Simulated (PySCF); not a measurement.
# C₄H₆F₂O: core binding energies at several levels of theory, part 3 of 4

PySCF 2.14.0. Atoms count from 0. The steps go on from the part before.

## Step 7: X-ray photoelectron lines: HF, X2C

What the job is given:

```
{"job": {"kind": "xps", "xc": "HF"}, "charge": 0, "multiplicity": 1}
C      1.960101     0.020160    -0.253332
O      0.819612    -0.563506     0.334109
C     -0.398179    -0.053271     0.077850
C     -0.763551     0.967254    -0.706484
F      0.081170     1.711816    -1.433727
C     -1.431797    -0.822316     0.849462
F     -2.694117    -0.356060     0.619777
H      2.820415    -0.562449     0.100276
H      2.079806     1.070384     0.055876
H      1.916817    -0.023113    -1.352426
H     -1.809497     1.256484    -0.800757
H     -1.202639    -0.750037     1.927454
H     -1.375494    -1.887866     0.564352
```

Method: delta-SCF UKS HF, pcX-2 on the ionised atom, pcseg-1 elsewhere, spin-free X2C.

The program printed:

```text
ground state, core basis on atom 0 (C), 159 functions
  cycle   1  E = -428.67487927  |g| = 7.77e-01
  cycle   2  E = -428.78696855  |g| = 4.21e-01
  cycle   3  E = -428.81923975  |g| = 8.07e-02
  cycle   4  E = -428.82088182  |g| = 1.97e-02
  cycle   5  E = -428.82100036  |g| = 3.88e-03
  cycle   6  E = -428.82100782  |g| = 1.43e-03
  cycle   7  E = -428.82100867  |g| = 5.82e-04
  cycle   8  E = -428.82100880  |g| = 1.26e-04
  E(ground) = -428.82100880 Eh
hole in C 1s of atom 0
  cycle   1  E = -417.52512341  |g| = 1.48e+00
  cycle   2  E = -417.88539398  |g| = 7.39e-01
  cycle   3  E = -418.05668568  |g| = 1.20e-01
  cycle   4  E = -418.06213677  |g| = 3.90e-02
  cycle   5  E = -418.06301172  |g| = 1.86e-02
  cycle   6  E = -418.06358150  |g| = 1.13e-02
  cycle   7  E = -418.06393028  |g| = 4.92e-03
  cycle   8  E = -418.06399242  |g| = 2.16e-03
  cycle   9  E = -418.06400140  |g| = 1.10e-03
  cycle  10  E = -418.06400370  |g| = 5.73e-04
  cycle  11  E = -418.06400452  |g| = 2.37e-04
  E(ion) = -418.06400452 Eh   <S^2> = 0.7945   hole on atom = 1.000   binding energy = 292.713 eV
ground state, core basis on atom 1 (O), 159 functions
  cycle   1  E = -428.85426577  |g| = 3.71e-02
  cycle   2  E = -428.85438764  |g| = 8.19e-03
  cycle   3  E = -428.85439723  |g| = 4.88e-03
  cycle   4  E = -428.85440154  |g| = 4.44e-04
  E(ground) = -428.85440154 Eh
hole in O 1s of atom 1
  cycle   1  E = -408.23889865  |g| = 2.21e+00
  cycle   2  E = -408.74306381  |g| = 1.18e+00
  cycle   3  E = -409.05126634  |g| = 1.20e-01
  cycle   4  E = -409.05578222  |g| = 3.01e-02
  cycle   5  E = -409.05625094  |g| = 1.43e-02
  cycle   6  E = -409.05645890  |g| = 6.45e-03
  cycle   7  E = -409.05650690  |g| = 2.31e-03
  cycle   8  E = -409.05651507  |g| = 1.12e-03
  cycle   9  E = -409.05651804  |g| = 8.94e-04
  cycle  10  E = -409.05652068  |g| = 8.41e-04
  cycle  11  E = -409.05652434  |g| = 8.12e-04
  cycle  12  E = -409.05653500  |g| = 7.43e-04
  cycle  13  E = -409.05656019  |g| = 5.19e-04
  cycle  14  E = -409.05657535  |g| = 2.70e-04
  E(ion) = -409.05657535 Eh   <S^2> = 0.7799   hole on atom = 1.000   binding energy = 538.726 eV
ground state, core basis on atom 2 (C), 159 functions
  cycle   1  E = -428.82898520  |g| = 4.78e-02
  cycle   2  E = -428.82926471  |g| = 2.49e-02
  cycle   3  E = -428.82937280  |g| = 4.68e-03
  cycle   4  E = -428.82937818  |g| = 8.56e-04
  cycle   5  E = -428.82937850  |g| = 4.33e-04
  E(ground) = -428.82937850 Eh
hole in C 1s of atom 2
  cycle   1  E = -417.51210263  |g| = 1.50e+00
  cycle   2  E = -417.78575587  |g| = 9.40e-01
  cycle   3  E = -418.06735539  |g| = 1.52e-01
  cycle   4  E = -418.07792776  |g| = 4.39e-02
  cycle   5  E = -418.07956186  |g| = 2.62e-02
  cycle   6  E = -418.08117656  |g| = 2.07e-02
  cycle   7  E = -418.08278065  |g| = 1.77e-02
  cycle   8  E = -418.08485115  |g| = 1.49e-02
  cycle   9  E = -418.08713755  |g| = 6.58e-03
  cycle  10  E = -418.08738385  |g| = 2.51e-03
  cycle  11  E = -418.08739968  |g| = 1.22e-03
  cycle  12  E = -418.08740360  |g| = 5.49e-04
  cycle  13  E = -418.08740400  |g| = 2.50e-04
  E(ion) = -418.08740400 Eh   <S^2> = 1.0786   hole on atom = 1.000   binding energy = 292.304 eV
ground state, core basis on atom 3 (C), 159 functions
  cycle   1  E = -428.82769262  |g| = 3.41e-02
  cycle   2  E = -428.82784933  |g| = 1.07e-02
  cycle   3  E = -428.82787131  |g| = 4.62e-03
  cycle   4  E = -428.82787636  |g| = 6.94e-04
  cycle   5  E = -428.82787655  |g| = 3.28e-04
  E(ground) = -428.82787655 Eh
hole in C 1s of atom 3
  cycle   1  E = -417.51314469  |g| = 1.49e+00
  cycle   2  E = -417.83253386  |g| = 8.84e-01
  cycle   3  E = -418.07402105  |g| = 1.51e-01
  cycle   4  E = -418.08371413  |g| = 5.28e-02
  cycle   5  E = -418.08536936  |g| = 2.37e-02
  cycle   6  E = -418.08634960  |g| = 1.45e-02
  cycle   7  E = -418.08686600  |g| = 9.25e-03
  cycle   8  E = -418.08716337  |g| = 5.96e-03
  cycle   9  E = -418.08732857  |g| = 2.95e-03
  cycle  10  E = -418.08736248  |g| = 9.77e-04
  cycle  11  E = -418.08736590  |g| = 4.89e-04
  E(ion) = -418.08736590 Eh   <S^2> = 0.8357   hole on atom = 1.000   binding energy = 292.264 eV
ground state, core basis on atom 4 (F), 159 functions
  cycle   1  E = -428.87580600  |g| = 4.03e-02
  cycle   2  E = -428.87593722  |g| = 9.32e-03
  cycle   3  E = -428.87595153  |g| = 5.17e-03
  cycle   4  E = -428.87595580  |g| = 8.26e-04
  cycle   5  E = -428.87595620  |g| = 2.02e-04
  E(ground) = -428.87595620 Eh
hole in F 1s of atom 4
  cycle   1  E = -402.54473857  |g| = 2.56e+00
  cycle   2  E = -403.21283788  |g| = 1.17e+00
  cycle   3  E = -403.43811910  |g| = 8.86e-02
  cycle   4  E = -403.44065408  |g| = 2.57e-02
  cycle   5  E = -403.44102471  |g| = 1.20e-02
  cycle   6  E = -403.44116275  |g| = 4.45e-03
  cycle   7  E = -403.44117920  |g| = 1.39e-03
  cycle   8  E = -403.44118142  |g| = 6.82e-04
  cycle   9  E = -403.44118235  |g| = 4.80e-04
  E(ion) = -403.44118235 Eh   <S^2> = 0.7614   hole on atom = 1.000   binding energy = 692.115 eV
ground state, core basis on atom 5 (C), 159 functions
  cycle   1  E = -428.82515423  |g| = 5.94e-02
  cycle   2  E = -428.82553754  |g| = 3.31e-02
  cycle   3  E = -428.82570495  |g| = 3.84e-03
  cycle   4  E = -428.82570893  |g| = 7.54e-04
  cycle   5  E = -428.82570916  |g| = 3.11e-04
  E(ground) = -428.82570916 Eh
hole in C 1s of atom 5
  cycle   1  E = -417.48955511  |g| = 1.48e+00
  cycle   2  E = -417.83299589  |g| = 7.80e-01
  cycle   3  E = -418.01868314  |g| = 1.53e-01
  cycle   4  E = -418.02683519  |g| = 4.71e-02
  cycle   5  E = -418.02790944  |g| = 1.86e-02
  cycle   6  E = -418.02850966  |g| = 1.19e-02
  cycle   7  E = -418.02889261  |g| = 6.24e-03
  cycle   8  E = -418.02899238  |g| = 3.43e-03
  cycle   9  E = -418.02902907  |g| = 2.44e-03
  cycle  10  E = -418.02905207  |g| = 2.01e-03
  cycle  11  E = -418.02907667  |g| = 1.82e-03
  cycle  12  E = -418.02909344  |g| = 1.76e-03
  cycle  13  E = -418.02911855  |g| = 1.69e-03
  cycle  14  E = -418.02918581  |g| = 1.45e-03
  cycle  15  E = -418.02929942  |g| = 9.66e-04
  cycle  16  E = -418.02929611  |g| = 4.10e-04
  E(ion) = -418.02929611 Eh   <S^2> = 0.8350   hole on atom = 1.000   binding energy = 293.785 eV
ground state, core basis on atom 6 (F), 159 functions
  cycle   1  E = -428.87490243  |g| = 3.91e-02
  cycle   2  E = -428.87499318  |g| = 9.07e-03
  cycle   3  E = -428.87500338  |g| = 4.90e-03
  cycle   4  E = -428.87500691  |g| = 5.88e-04
  cycle   5  E = -428.87500709  |g| = 2.12e-04
  E(ground) = -428.87500709 Eh
hole in F 1s of atom 6
  cycle   1  E = -402.55403469  |g| = 2.56e+00
  cycle   2  E = -403.22134417  |g| = 1.16e+00
  cycle   3  E = -403.43758434  |g| = 8.58e-02
  cycle   4  E = -403.43949163  |g| = 2.18e-02
  cycle   5  E = -403.43973881  |g| = 1.23e-02
  cycle   6  E = -403.43983049  |g| = 3.72e-03
  cycle   7  E = -403.43984159  |g| = 1.20e-03
  cycle   8  E = -403.43984276  |g| = 4.83e-04
  E(ion) = -403.43984276 Eh   <S^2> = 0.7613   hole on atom = 1.000   binding energy = 692.126 eV
```

Wall time 39 s (1 thread of Arm Neoverse V1, shared host); peak memory 0.62 GiB.

The holes in one table. −ε is the ground-state orbital energy:

| hole | stands for | environment | ΔSCF (eV) | −ε (eV) | ⟨S²⟩ |
| --- | --- | --- | --- | --- | --- |
| C1s on C0 | C0 | methyl carbon bonded to O | 292.71 | 307.4 | 0.794 |
| O1s on O1 | O1 | ether oxygen | 538.73 | 561.0 | 0.780 |
| C1s on C2 | C2 | alkene carbon bearing oxygen | 292.30 (doubtful) | 307.9 | 1.079 |
| C1s on C3 | C3 | β carbon of an enol-ether or enamine type C=C | 292.26 | 307.9 | 0.836 |
| F1s on F4 | F4 | vinylic fluorine | 692.12 | 716.5 | 0.761 |
| C1s on C5 | C5 | allylic sp3 CH2 bonded to F | 293.79 | 308.5 | 0.835 |
| F1s on F6 | F6 | fluorine on an sp3 carbon | 692.13 | 716.2 | 0.761 |

Doubtful: the ion did not converge, its hole moved, or its ⟨S²⟩ is well above 0.75.

## Step 8: X-ray photoelectron lines: SCAN, X2C

Settings changed since step 7:

```diff
@@ -1,2 +1,2 @@
-{"job": {"kind": "xps", "xc": "HF"}, "charge": 0, "multiplicity": 1}
+{"job": {"kind": "xps", "basis": "pcX-1"}, "charge": 0, "multiplicity": 1}
 C      1.960101     0.020160    -0.253332
```

Level: delta-SCF UKS SCAN, pcX-1 on the ionised atom, pcseg-1 elsewhere, spin-free X2C.

The program printed:

```text
ground state, core basis on atom 0 (C), 138 functions
  cycle   1  E = -430.86503728  |g| = 6.25e-01
  cycle   2  E = -430.75398122  |g| = 1.02e+00
  cycle   3  E = -430.92690307  |g| = 1.39e-01
  cycle   4  E = -430.93045026  |g| = 6.48e-02
  cycle   5  E = -430.93119622  |g| = 2.63e-02
  cycle   6  E = -430.93135934  |g| = 6.20e-03
  cycle   7  E = -430.93136711  |g| = 2.25e-03
  cycle   8  E = -430.93136659  |g| = 4.06e-04
  E(ground) = -430.93522521 Eh
hole in C 1s of atom 0
  cycle   1  E = -419.63255146  |g| = 1.49e+00
  cycle   2  E = -417.39790963  |g| = 2.34e+00
  cycle   3  E = -419.60693071  |g| = 1.13e+00
  cycle   4  E = -420.08276233  |g| = 4.74e-01
  cycle   5  E = -420.15381531  |g| = 2.11e-01
  cycle   6  E = -420.16859706  |g| = 1.18e-01
  cycle   7  E = -420.17519152  |g| = 2.55e-02
  cycle   8  E = -420.17543968  |g| = 7.74e-03
  cycle   9  E = -420.17546331  |g| = 4.25e-03
  cycle  10  E = -420.17547333  |g| = 1.66e-03
  cycle  11  E = -420.17547685  |g| = 6.76e-04
  cycle  12  E = -420.17547787  |g| = 3.56e-04
  E(ion) = -420.17831985 Eh   <S^2> = 0.7723   hole on atom = 1.000   binding energy = 292.710 eV
ground state, core basis on atom 1 (O), 138 functions
  cycle   1  E = -430.93267910  |g| = 4.05e-02
  cycle   2  E = -430.93248345  |g| = 4.49e-02
  cycle   3  E = -430.93299310  |g| = 4.20e-03
  cycle   4  E = -430.93299729  |g| = 1.90e-03
  cycle   5  E = -430.93299638  |g| = 4.70e-04
  E(ground) = -430.93517095 Eh
hole in O 1s of atom 1
  cycle   1  E = -410.29298839  |g| = 2.22e+00
  cycle   2  E = -409.51648223  |g| = 2.34e+00
  cycle   3  E = -410.87572050  |g| = 7.07e-01
  cycle   4  E = -410.95708002  |g| = 5.47e-01
  cycle   5  E = -411.10197212  |g| = 8.91e-02
  cycle   6  E = -411.10402207  |g| = 4.83e-02
  cycle   7  E = -411.10488461  |g| = 1.30e-02
  cycle   8  E = -411.10494314  |g| = 3.87e-03
  cycle   9  E = -411.10495243  |g| = 1.28e-03
  cycle  10  E = -411.10495254  |g| = 9.96e-04
  cycle  11  E = -411.10495482  |g| = 5.06e-04
  cycle  12  E = -411.10495658  |g| = 2.76e-04
  E(ion) = -411.10917712 Eh   <S^2> = 0.7622   hole on atom = 1.000   binding energy = 539.493 eV
ground state, core basis on atom 2 (C), 138 functions
  cycle   1  E = -430.93240432  |g| = 3.25e-02
  cycle   2  E = -430.93188329  |g| = 5.43e-02
  cycle   3  E = -430.93255075  |g| = 1.27e-02
  cycle   4  E = -430.93258640  |g| = 5.30e-03
  cycle   5  E = -430.93259232  |g| = 1.29e-03
  cycle   6  E = -430.93259028  |g| = 3.01e-04
  E(ground) = -430.93746316 Eh
hole in C 1s of atom 2
  cycle   1  E = -419.62077715  |g| = 1.52e+00
  cycle   2  E = -418.27265263  |g| = 2.28e+00
  cycle   3  E = -420.03630921  |g| = 6.16e-01
  cycle   4  E = -420.11063509  |g| = 4.42e-01
  cycle   5  E = -420.17885037  |g| = 1.40e-01
  cycle   6  E = -420.18489339  |g| = 6.89e-02
  cycle   7  E = -420.18688963  |g| = 1.81e-02
  cycle   8  E = -420.18710874  |g| = 8.49e-03
  cycle   9  E = -420.18723027  |g| = 5.36e-03
  cycle  10  E = -420.18729609  |g| = 3.96e-03
  cycle  11  E = -420.18732866  |g| = 1.74e-03
  cycle  12  E = -420.18732986  |g| = 9.95e-04
  cycle  13  E = -420.18733141  |g| = 2.92e-04
  E(ion) = -420.19175974 Eh   <S^2> = 0.8193   hole on atom = 1.000   binding energy = 292.405 eV
ground state, core basis on atom 3 (C), 138 functions
  cycle   1  E = -430.93152158  |g| = 4.34e-02
  cycle   2  E = -430.93027061  |g| = 8.02e-02
  cycle   3  E = -430.93186937  |g| = 1.39e-02
  cycle   4  E = -430.93190485  |g| = 6.50e-03
  cycle   5  E = -430.93191356  |g| = 9.05e-04
  cycle   6  E = -430.93191482  |g| = 2.94e-04
  E(ground) = -430.93673679 Eh
hole in C 1s of atom 3
  cycle   1  E = -419.62113759  |g| = 1.51e+00
  cycle   2  E = -416.07773302  |g| = 2.77e+00
  cycle   3  E = -419.44476820  |g| = 1.31e+00
  cycle   4  E = -420.09960289  |g| = 4.86e-01
  cycle   5  E = -420.16890951  |g| = 2.39e-01
  cycle   6  E = -420.18456664  |g| = 1.18e-01
  cycle   7  E = -420.18965814  |g| = 2.35e-02
  cycle   8  E = -420.18988188  |g| = 9.22e-03
  cycle   9  E = -420.18991580  |g| = 5.14e-03
  cycle  10  E = -420.18993036  |g| = 1.54e-03
  cycle  11  E = -420.18993420  |g| = 6.37e-04
  cycle  12  E = -420.18993364  |g| = 3.90e-04
  E(ion) = -420.19570428 Eh   <S^2> = 0.7795   hole on atom = 1.000   binding energy = 292.278 eV
ground state, core basis on atom 4 (F), 138 functions
  cycle   1  E = -430.92889012  |g| = 4.06e-02
  cycle   2  E = -430.92844282  |g| = 4.92e-02
  cycle   3  E = -430.92898055  |g| = 2.12e-02
  cycle   4  E = -430.92908183  |g| = 9.72e-03
  cycle   5  E = -430.92909901  |g| = 1.69e-03
  cycle   6  E = -430.92909976  |g| = 2.71e-04
  E(ground) = -430.93514129 Eh
hole in F 1s of atom 4
  cycle   1  E = -404.57483183  |g| = 2.57e+00
  cycle   2  E = -403.42027831  |g| = 2.49e+00
  cycle   3  E = -404.78181596  |g| = 1.08e+00
  cycle   4  E = -405.32849235  |g| = 5.28e-01
  cycle   5  E = -405.42830254  |g| = 2.52e-01
  cycle   6  E = -405.45033897  |g| = 7.77e-02
  cycle   7  E = -405.45223813  |g| = 2.08e-02
  cycle   8  E = -405.45242640  |g| = 5.83e-03
  cycle   9  E = -405.45243916  |g| = 2.55e-03
  cycle  10  E = -405.45244150  |g| = 6.86e-04
  cycle  11  E = -405.45244151  |g| = 1.62e-04
  E(ion) = -405.46446520 Eh   <S^2> = 0.7564   hole on atom = 1.000   binding energy = 693.092 eV
ground state, core basis on atom 5 (C), 138 functions
  cycle   1  E = -430.93048786  |g| = 4.31e-02
  cycle   2  E = -430.93012747  |g| = 6.14e-02
  cycle   3  E = -430.93079591  |g| = 7.67e-03
  cycle   4  E = -430.93080121  |g| = 3.69e-03
  cycle   5  E = -430.93080641  |g| = 8.99e-04
  cycle   6  E = -430.93080757  |g| = 2.64e-04
  E(ground) = -430.93457517 Eh
hole in C 1s of atom 5
  cycle   1  E = -419.59721151  |g| = 1.50e+00
  cycle   2  E = -416.93408647  |g| = 2.53e+00
  cycle   3  E = -419.77166626  |g| = 9.69e-01
  cycle   4  E = -420.06531830  |g| = 4.39e-01
  cycle   5  E = -420.12646300  |g| = 1.75e-01
  cycle   6  E = -420.13230441  |g| = 1.21e-01
  cycle   7  E = -420.13947882  |g| = 2.89e-02
  cycle   8  E = -420.13986700  |g| = 7.14e-03
  cycle   9  E = -420.13988920  |g| = 4.70e-03
  cycle  10  E = -420.13990129  |g| = 1.61e-03
  cycle  11  E = -420.13990431  |g| = 6.14e-04
  cycle  12  E = -420.13990485  |g| = 4.60e-04
  E(ion) = -420.14464773 Eh   <S^2> = 0.7720   hole on atom = 1.000   binding energy = 293.609 eV
ground state, core basis on atom 6 (F), 138 functions
  cycle   1  E = -430.92833502  |g| = 4.66e-02
  cycle   2  E = -430.92809021  |g| = 4.93e-02
  cycle   3  E = -430.92862201  |g| = 1.57e-02
  cycle   4  E = -430.92865265  |g| = 9.20e-03
  cycle   5  E = -430.92867078  |g| = 2.54e-03
  cycle   6  E = -430.92867232  |g| = 3.11e-04
  E(ground) = -430.93494622 Eh
hole in F 1s of atom 6
  cycle   1  E = -404.58735935  |g| = 2.57e+00
  cycle   2  E = -403.15415357  |g| = 2.53e+00
  cycle   3  E = -404.77858463  |g| = 1.16e+00
  cycle   4  E = -405.40850044  |g| = 3.59e-01
  cycle   5  E = -405.42621264  |g| = 2.33e-01
  cycle   6  E = -405.44686026  |g| = 9.31e-02
  cycle   7  E = -405.45012945  |g| = 4.05e-02
  cycle   8  E = -405.45082023  |g| = 4.72e-03
  cycle   9  E = -405.45082805  |g| = 3.41e-03
  cycle  10  E = -405.45083184  |g| = 5.63e-04
  cycle  11  E = -405.45083181  |g| = 2.18e-04
  E(ion) = -405.46249878 Eh   <S^2> = 0.7563   hole on atom = 1.000   binding energy = 693.141 eV
```

Run time: 42 s. Hardware: 1 thread of Arm Neoverse V1, shared host; peak memory 0.62 GiB.

Binding energies by hole, beside the orbital energy of the ground state; the difference holds orbital relaxation and, for a density functional, its self-interaction error:

| hole | stands for | environment | ΔSCF (eV) | −ε (eV) | ⟨S²⟩ |
| --- | --- | --- | --- | --- | --- |
| C1s on C0 | C0 | methyl carbon bonded to O | 292.71 | 275.1 | 0.772 |
| O1s on O1 | O1 | ether oxygen | 539.49 | 517.6 | 0.762 |
| C1s on C2 | C2 | alkene carbon bearing oxygen | 292.41 | 275.4 | 0.819 |
| C1s on C3 | C3 | β carbon of an enol-ether or enamine type C=C | 292.28 | 275.4 | 0.780 |
| F1s on F4 | F4 | vinylic fluorine | 693.09 | 666.6 | 0.756 |
| C1s on C5 | C5 | allylic sp3 CH2 bonded to F | 293.61 | 276.0 | 0.772 |
| F1s on F6 | F6 | fluorine on an sp3 carbon | 693.14 | 666.3 | 0.756 |

(Part 3 of 4 ends here.)
